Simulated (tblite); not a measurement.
# C2H7BClO− (SMILES CC[BH-](O)Cl) at GFN1-xTB

What is the vertical singlet–triplet gap of C2H7BClO− at GFN1-xTB? Input form: a Python script.

The calculation is run with tblite 0.8.0.

4 further runs of the same task are left out: 4 set aside as unsound or not needed.

## (1) The structure to begin with

C2H7BClO−: 12 atoms, total charge -1, spin state singlet. As SMILES, `CC[BH-](O)Cl`. The coordinates come from a GFN2-xTB relaxation. This is one conformer, not always the lowest.

Bond lengths: C1–C2 1.527 Å, C2–B3 1.631 Å, B3–O4 1.438 Å, B3–Cl5 1.981 Å, C1–H6 1.090 Å, C1–H7 1.095 Å, C1–H8 1.088 Å, C2–H9 1.094 Å, C2–H10 1.095 Å, B3–H11 1.216 Å, O4–H12 0.956 Å. Some angles: C1–C2–B3 112.2°, C2–B3–O4 111.5°, C2–B3–Cl5 105.4°, O4–B3–Cl5 107.9°, C1–C2–H9 108.5°, C1–C2–H10 108.8°, B3–C2–H9 110.0°, B3–C2–H10 110.4°, C2–C1–H6 110.2°, C2–C1–H7 112.0°.

## (2) Energy and forces at GFN1-xTB

geom.xyz reads:

```xyz
12

C     -0.719050     0.554770     1.278480
C      0.111910     0.775420     0.017090
B      0.578110    -0.629950    -0.666880
O     -0.539990    -1.336370    -1.231950
Cl     1.786680    -0.117660    -2.150000
H     -0.138090     0.007160     2.020390
H     -1.045630     1.498980     1.725520
H     -1.599480    -0.037470     1.037280
H     -0.481980     1.358660    -0.692710
H      0.986000     1.384450     0.271780
H      1.300840    -1.312470     0.032840
H     -0.239320    -2.145520    -1.641830
```

calc.py reads:

```python
import json
import numpy as np
from tblite.interface import Calculator
from tblite.interface import symbols_to_numbers

symbols = list(map(str, np.loadtxt("geom.xyz", skiprows=2, usecols=0, dtype=str, ndmin=1)))
numbers = np.array(symbols_to_numbers(symbols))
positions = np.loadtxt("geom.xyz", skiprows=2, usecols=(1, 2, 3), ndmin=2) / 0.5291772

tb = Calculator("GFN1-xTB", numbers, positions, charge=-1, uhf=0)
tb.set("verbosity", 0)
tb.set("accuracy", 0.1)
tb.add("spin-polarization", 1.0)
wfn = tb.singlepoint()

print(f"E(total): {wfn.get('energy') * 627.5095:.8f} kcal/mol")
eps = np.atleast_2d(wfn.get("orbital-energies")) * 27.211386
occ = np.atleast_2d(wfn.get("orbital-occupations"))
filled = occ.sum(axis=0) if eps.shape[0] == 1 else occ[0]
homo = np.nonzero(filled > 0.5)[0].max()
print("  MO   occupation   energy/eV")
for i in range(max(0, homo - 4), min(eps.shape[1], homo + 5)):
    print(f"{i + 1:4d} {filled[i]:10.4f} {eps[0, i]:12.4f}")
mu = wfn.get("dipole") * 2.541746
print(f"|mu|: {np.linalg.norm(mu):.4f} D, components " + " ".join(f"{c:.4f}" for c in mu))
q = wfn.get("charges")
g = wfn.get("gradient")
print("atom     charge      dE/dx        dE/dy        dE/dz   (Eh/bohr)")
for i, s in enumerate(symbols):
    print(f"{s:<2}{i + 1:<3} {q[i]:9.4f} {g[i, 0]:12.7f} {g[i, 1]:12.7f} {g[i, 2]:12.7f}")
print(f"gradient norm {np.linalg.norm(g):.6f} Eh/bohr")
out = {k: np.asarray(wfn.get(k)).tolist() for k in ("energy", "gradient", "charges", "dipole", "orbital-energies", "orbital-occupations")}
out.update(symbols=symbols, positions=(positions * 0.529177210903).tolist())
json.dump(out, open("results.json", "w"))
```

Command:

```console
$ python calc.py
```

The log of the run:

```text
E(total): -11724.09719852 kcal/mol
  MO   occupation   energy/eV
  12     1.0000      -8.0580
  13     1.0000      -7.8186
  14     1.0000      -7.5217
  15     1.0000      -6.9982
  16     1.0000      -6.0815
  17     0.0000       0.7309
  18     0.0000       1.8735
  19     0.0000       2.1431
  20     0.0000       2.3095
|mu|: 7.2090 D, components -3.9529 0.3542 6.0182
atom     charge      dE/dx        dE/dy        dE/dz   (Eh/bohr)
C 1     -0.0726    0.0002416    0.0006266   -0.0006122
C 2     -0.1252   -0.0036152    0.0005059    0.0048932
B 3      0.3638    0.0066587   -0.0022266   -0.0143250
O 4     -0.6421    0.0044706    0.0005053    0.0000717
Cl5     -0.6073   -0.0101689   -0.0046996    0.0140032
H 6     -0.0050   -0.0010721    0.0010606   -0.0027190
H 7     -0.0220    0.0001791   -0.0003892   -0.0000835
H 8      0.0096    0.0032304    0.0014574   -0.0001452
H 9     -0.0002    0.0013362   -0.0009667    0.0010744
H 10    -0.0136   -0.0007076   -0.0002701   -0.0006118
H 11    -0.1791   -0.0005528    0.0021636   -0.0033186
H 12     0.2938    0.0000002    0.0022328    0.0017729
gradient norm 0.026188 Eh/bohr
```

It took 0.16 s on 1 thread of Intel Xeon, shared host.

## (3) The triplet at the same level

script.py reads:

```python
# GFN1-xTB energy and gradient
import json
import numpy as np
from tblite.interface import Calculator

symbols = ["C", "C", "B", "O", "Cl", "H", "H", "H", "H", "H", "H", "H"]
numbers = np.array([6, 6, 5, 8, 17, 1, 1, 1, 1, 1, 1, 1])
positions = np.array([  # bohr
    [-1.358808, 1.048363, 2.415977],
    [0.211479, 1.465331, 0.032295],
    [1.092470, -1.190433, -1.260221],
    [-1.020433, -2.525373, -2.328048],
    [3.376336, -0.222345, -4.062911],
    [-0.260952, 0.013530, 3.817984],
    [-1.975954, 2.832662, 3.260760],
    [-3.022579, -0.070808, 1.960175],
    [-0.910810, 2.567495, -1.309032],
    [1.863270, 2.616231, 0.513590],
    [2.458231, -2.480209, 0.062059],
    [-0.452249, -4.054445, -3.102609],
])

tb = Calculator("GFN1-xTB", numbers, positions, charge=-1, uhf=2)
tb.set("verbosity", 0)
tb.set("accuracy", 0.1)
tb.add("spin-polarization", 1.0)
sp = tb.singlepoint()

print(f"Total energy: {sp.get('energy'):.8f} Eh")
eps = np.atleast_2d(sp.get("orbital-energies")) * 27.211386
occ = np.atleast_2d(sp.get("orbital-occupations"))
filled = occ.sum(axis=0) if eps.shape[0] == 1 else occ[0]
homo = np.nonzero(filled > 0.5)[0].max()
print(f"HOMO {eps[0, homo]:.4f} eV")
if homo + 1 < eps.shape[1]:
    print(f"LUMO {eps[0, homo + 1]:.4f} eV, gap {eps[0, homo + 1] - eps[0, homo]:.4f} eV")
mu = sp.get("dipole") * 2.541746
print(f"|mu|: {np.linalg.norm(mu):.4f} D, components " + " ".join(f"{c:.4f}" for c in mu))
q = sp.get("charges")
g = sp.get("gradient")
print("atom     charge      dE/dx        dE/dy        dE/dz   (Eh/bohr)")
for i, s in enumerate(symbols):
    print(f"{s:<2}{i + 1:<3} {q[i]:9.4f} {g[i, 0]:12.7f} {g[i, 1]:12.7f} {g[i, 2]:12.7f}")
print(f"gradient norm {np.linalg.norm(g):.6f} Eh/bohr")
out = {k: np.asarray(sp.get(k)).tolist() for k in ("energy", "gradient", "charges", "dipole", "orbital-energies", "orbital-occupations")}
out.update(symbols=symbols, positions=(positions * 0.529177210903).tolist())
json.dump(out, open("results.json", "w"))
```

Command:

```console
$ python script.py
```

The log of the run:

```text
Total energy: -18.40974705 Eh
HOMO 1.0816 eV
LUMO 1.4560 eV, gap 0.3744 eV
|mu|: 5.2736 D, components -2.9188 -0.9026 4.2985
atom     charge      dE/dx        dE/dy        dE/dz   (Eh/bohr)
C 1     -0.0586    0.0050537    0.0004215   -0.0063570
C 2     -0.0629   -0.0062996    0.0027294   -0.0156973
B 3      0.3576    0.0474280   -0.0174492   -0.0007916
O 4     -0.6014   -0.0033101    0.0090454   -0.0108105
Cl5     -0.6280   -0.0373281   -0.0028359    0.0364859
H 6     -0.1179    0.0006791    0.0002749   -0.0009508
H 7     -0.0698    0.0017116   -0.0032172   -0.0026684
H 8     -0.0505    0.0004697   -0.0006901   -0.0033937
H 9      0.0098   -0.0014881    0.0076795    0.0053898
H 10    -0.0075   -0.0013894    0.0013989    0.0002611
H 11    -0.0729   -0.0051778    0.0010194   -0.0096203
H 12     0.3023   -0.0003489    0.0016232    0.0081529
gradient norm 0.078577 Eh/bohr
```

It took 0.22 s on 1 thread of Intel Xeon, shared host.

## (4) Summary of results

At GFN1-xTB:

| quantity | value |
| --- | --- |
| singlet: total energy | -18.68354 Eh |
| singlet: HOMO energy | -6.08 eV |
| singlet: LUMO energy | 0.73 eV |
| singlet: HOMO–LUMO gap | 6.81 eV |
| singlet: largest force on an atom | 0.922 eV/Å |
| triplet: total energy | -18.40975 Eh |
| triplet: HOMO energy (as the program lists it) | 1.08 eV |
| triplet: LUMO energy (as the program lists it) | 1.46 eV |
| triplet: largest force on an atom | 2.688 eV/Å |
| vertical energy of the triplet above the singlet | 7.450 eV |

At this shape the triplet lies 7.45 eV (719 kJ/mol) above the singlet. For an anion a state so high probably lies above electron detachment. The largest force (singlet) is 0.92 eV/Å: the shape isn't a stationary point for this species at this level. Mulliken charges (triplet) run from -0.63 on Cl5 to +0.36 on B3. The HOMO (triplet) lies at positive energy, 1.08 eV: the electron is unbound at this level or held by a compact basis; values depend on the basis.
